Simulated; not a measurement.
# HF/6-31G (sfX2C, accuracy low, start density atoms) run of C3H9O4P (trimethyl phosphate)

Aim: the vertical ionisation energy of C3H9O4P (trimethyl phosphate) at HF/6-31G (sfX2C, accuracy low, start density atoms), from 2 runs. 

Program for the calculation: unnamed code.

5 further runs of the same task are left out: 5 set aside as unsound or not needed. Runs told in other sessions of the task aren't counted.

**1. The molecule**

C3H9O4P has 17 atoms, charge 0, and is taken as a singlet. As SMILES, `O=P(OC)(OC)OC`. The coordinates come from a PBE0-D4/def2-TZVP relaxation. This is one conformer, not always the lowest.

Bond lengths: O1–P2 1.457 Å, P2–O3 1.574 Å, O3–C4 1.424 Å, P2–O5 1.579 Å, O5–C6 1.425 Å, P2–O7 1.591 Å, O7–C8 1.426 Å, C4–H9 1.092 Å, C4–H10 1.091 Å, C4–H11 1.089 Å, C6–H12 1.091 Å, C6–H13 1.092 Å, C6–H14 1.088 Å, C8–H15 1.089 Å, C8–H16 1.093 Å, C8–H17 1.091 Å. Some angles: O1–P2–O3 113.2°, O1–P2–O5 117.8°, O1–P2–O7 114.7°, O3–P2–O5 102.0°, O3–P2–O7 106.4°, O5–P2–O7 101.1°, P2–O3–C4 121.4°, P2–O5–C6 118.8°, P2–O7–C8 118.7°, O3–C4–H9 110.8°.

**2. Energy and forces at HF/6-31G (sfX2C, accuracy low, start density atoms)**

The input, in.yaml:

```yaml
crystal:
  periodic: [false, false, false]
  atoms:
    - symbol: O
      position_ang: [0.241710, -0.390440, 2.068480]
    - symbol: P
      position_ang: [0.337860, -0.115170, 0.641090]
    - symbol: O
      position_ang: [1.505940, -0.899910, -0.065030]
    - symbol: C
      position_ang: [1.770940, -0.743630, -1.455030]
    - symbol: O
      position_ang: [0.623810, 1.372590, 0.195530]
    - symbol: C
      position_ang: [-0.194220, 2.416220, 0.718540]
    - symbol: O
      position_ang: [-0.983020, -0.434210, -0.187110]
    - symbol: C
      position_ang: [-1.764600, -1.568850, 0.180720]
    - symbol: H
      position_ang: [0.862400, -0.892080, -2.042970]
    - symbol: H
      position_ang: [2.176090, 0.249760, -1.654230]
    - symbol: H
      position_ang: [2.506450, -1.501310, -1.719510]
    - symbol: H
      position_ang: [-0.244580, 2.351100, 1.806860]
    - symbol: H
      position_ang: [-1.199730, 2.356230, 0.296220]
    - symbol: H
      position_ang: [0.270340, 3.355850, 0.425450]
    - symbol: H
      position_ang: [-2.722950, -1.468490, -0.326220]
    - symbol: H
      position_ang: [-1.276310, -2.491000, -0.144100]
    - symbol: H
      position_ang: [-1.910120, -1.596660, 1.261330]
basis:
  gaussian:
    orbitals: 6-31G
accuracy: low
hamiltonian:
  xc: hf
  pseudopotentials:
    relativity: scalar
output:
  forces: true
```

Run with:

```bash
$ dft run in.yaml --threads 1 --pin off --max-ram 3480MiB --events-out events.jsonl --progress --plain --runs-dir runs
```

Log (excerpt; [...] marks lines left out):

```text
Warning: RAYON_NUM_THREADS=1 ignored (pool sized by the plan → 1); use --threads N
Functional definition: HF
  name "HF"
[...]
1112 factors; integrals over basis functions are off by at most 2.0e-4 eV
[...]
mean field -20672.02346572 eV, -759.6828503643 hartree, gradient 2.6e-5 eV, S^2 0.000000; 0 other end points of the search recorded, 0 dependent functions left out
[...]
reference -20672.02346572 eV, -759.6828503643 hartree; 37, 37 occupied and 57, 57 virtual orbitals, 1112 factors
Total energy: -20672.02346572 eV, -759.6828503643 hartree
Relativity: scalar
Atom 0 at     0.241710    -0.390440     2.068480 Å, force    -0.709171    -1.074749     6.396802 eV/Å
Atom 1 at     0.337860    -0.115170     0.641090 Å, force     1.128627     0.247945    -1.779849 eV/Å
Atom 2 at     1.505940    -0.899910    -0.065030 Å, force     1.867986    -1.461230    -1.507580 eV/Å
Atom 3 at     1.770940    -0.743630    -1.455030 Å, force     0.856681    -0.180825    -1.516283 eV/Å
Atom 4 at     0.623810     1.372590     0.195530 Å, force     0.415575     2.641950    -0.729169 eV/Å
Atom 5 at    -0.194220     2.416220     0.718540 Å, force    -0.531585     1.608934     0.197356 eV/Å
Atom 6 at    -0.983020    -0.434210    -0.187110 Å, force    -2.135767    -0.596981    -1.345832 eV/Å
Atom 7 at    -1.764600    -1.568850     0.180720 Å, force    -1.380731    -1.100523    -0.057092 eV/Å
Atom 8 at     0.862400    -0.892080    -2.042970 Å, force     0.359723     0.046981     0.277728 eV/Å
Atom 9 at     2.176090     0.249760    -1.654230 Å, force    -0.198423    -0.426582     0.159304 eV/Å
Atom 10 at     2.506450    -1.501310    -1.719510 Å, force    -0.329483     0.324511     0.167033 eV/Å
Atom 11 at    -0.244580     2.351100     1.806860 Å, force     0.064840     0.020062    -0.426755 eV/Å
Atom 12 at    -1.199730     2.356230     0.296220 Å, force     0.442730    -0.030301     0.139443 eV/Å
Atom 13 at     0.270340     3.355850     0.425450 Å, force    -0.199236    -0.440966     0.133842 eV/Å
Atom 14 at    -2.722950    -1.468490    -0.326220 Å, force     0.444915    -0.027123     0.228198 eV/Å
Atom 15 at    -1.276310    -2.491000    -0.144100 Å, force    -0.140192     0.416602     0.111902 eV/Å
Atom 16 at    -1.910120    -1.596660     1.261330 Å, force     0.043510     0.032293    -0.449047 eV/Å
Dipole moment:    -0.480467     0.170392    -0.783256 e Å
```

Run time: 2.9 s. Hardware: 1 thread of Arm Neoverse V2, shared host; peak memory 0.39 GiB.

**3. The doublet cation, same level**

in.yaml, as its differences from that of step 2:

```diff
@@ -40,3 +40,6 @@
     orbitals: 6-31G
-accuracy: low
+total_charge: 1
+magnetization:
+  spin_polarized: true
+  initial_magnetization: 1
 hamiltonian:
@@ -45,2 +48,3 @@
     relativity: scalar
+accuracy: low
 output:
```

Run with:

```bash
$ dft run in.yaml --threads 1 --pin off --max-ram 3480MiB --events-out events.jsonl --progress --plain --runs-dir runs
```

Log (excerpt; [...] marks lines left out):

```text
Warning: RAYON_NUM_THREADS=1 ignored (pool sized by the plan → 1); use --threads N
Functional definition: HF
  name "HF"
[...]
1112 factors; integrals over basis functions are off by at most 2.0e-4 eV
[...]
mean field -20662.31202235 eV, -759.3259614034 hartree, gradient 6.8e-6 eV, S^2 0.756967; 5 other end points of the search recorded, 0 dependent functions left out
[...]
reference -20662.31202235 eV, -759.3259614034 hartree; 37, 36 occupied and 57, 58 virtual orbitals, 1112 factors
Total energy: -20662.31202235 eV, -759.3259614034 hartree
Relativity: scalar
Atom 0 at     0.241710    -0.390440     2.068480 Å, force    -1.047788    -2.749301    13.392211 eV/Å
Atom 1 at     0.337860    -0.115170     0.641090 Å, force     2.601699     2.773551   -13.986129 eV/Å
Atom 2 at     1.505940    -0.899910    -0.065030 Å, force     1.011812    -1.597503     1.484805 eV/Å
[...]
Atom 7 at    -1.764600    -1.568850     0.180720 Å, force    -2.151805    -2.246307    -0.042386 eV/Å
Atom 8 at     0.862400    -0.892080    -2.042970 Å, force     0.374548     0.012549     0.377594 eV/Å
Atom 9 at     2.176090     0.249760    -1.654230 Å, force    -0.189113    -0.473710     0.252823 eV/Å
Atom 10 at     2.506450    -1.501310    -1.719510 Å, force    -0.376967     0.326324     0.345728 eV/Å
Atom 11 at    -0.244580     2.351100     1.806860 Å, force     0.110434     0.138468    -0.379625 eV/Å
Atom 12 at    -1.199730     2.356230     0.296220 Å, force     0.506901    -0.021685     0.090205 eV/Å
Atom 13 at     0.270340     3.355850     0.425450 Å, force    -0.203733    -0.521789     0.164881 eV/Å
Atom 14 at    -2.722950    -1.468490    -0.326220 Å, force     0.515156     0.002738     0.290140 eV/Å
Atom 15 at    -1.276310    -2.491000    -0.144100 Å, force    -0.153823     0.494719     0.074943 eV/Å
Atom 16 at    -1.910120    -1.596660     1.261330 Å, force    -0.176628    -0.008875    -0.459329 eV/Å
Dipole moment:    -0.498389    -0.027053     0.042969 e Å
```

Wall time 34 s (1 thread of Arm Neoverse V2, shared host); peak memory 0.39 GiB.

**4. Summary of results**

Level: HF/6-31G (sfX2C, accuracy low, start density atoms).

```
                                          quantity          value
                     singlet C3H9O4P: total energy  -759.68285 Eh
                    singlet C3H9O4P: dipole moment         4.49 D
         singlet C3H9O4P: largest force on an atom     6.525 eV/Å
                      doublet cation: total energy  -759.32596 Eh
                              doublet cation: ⟨S²⟩          0.757
          doublet cation: largest force on an atom    14.494 eV/Å
vertical ionisation energy (to the doublet cation)       9.711 eV
```

In words: The vertical ionisation energy comes to 9.71 eV (224 kcal/mol). The largest force (singlet C3H9O4P) is 6.53 eV/Å: too large for a shape near rest; a basis without polarisation functions on a geometry from another level can give that. Mulliken charges (singlet C3H9O4P) run from -0.88 on O7 to +2.03 on P2. The accuracy setting (singlet C3H9O4P) is loose, so the last digits carry no meaning. The accuracy setting (doublet cation) is loose, so the last digits carry no meaning.
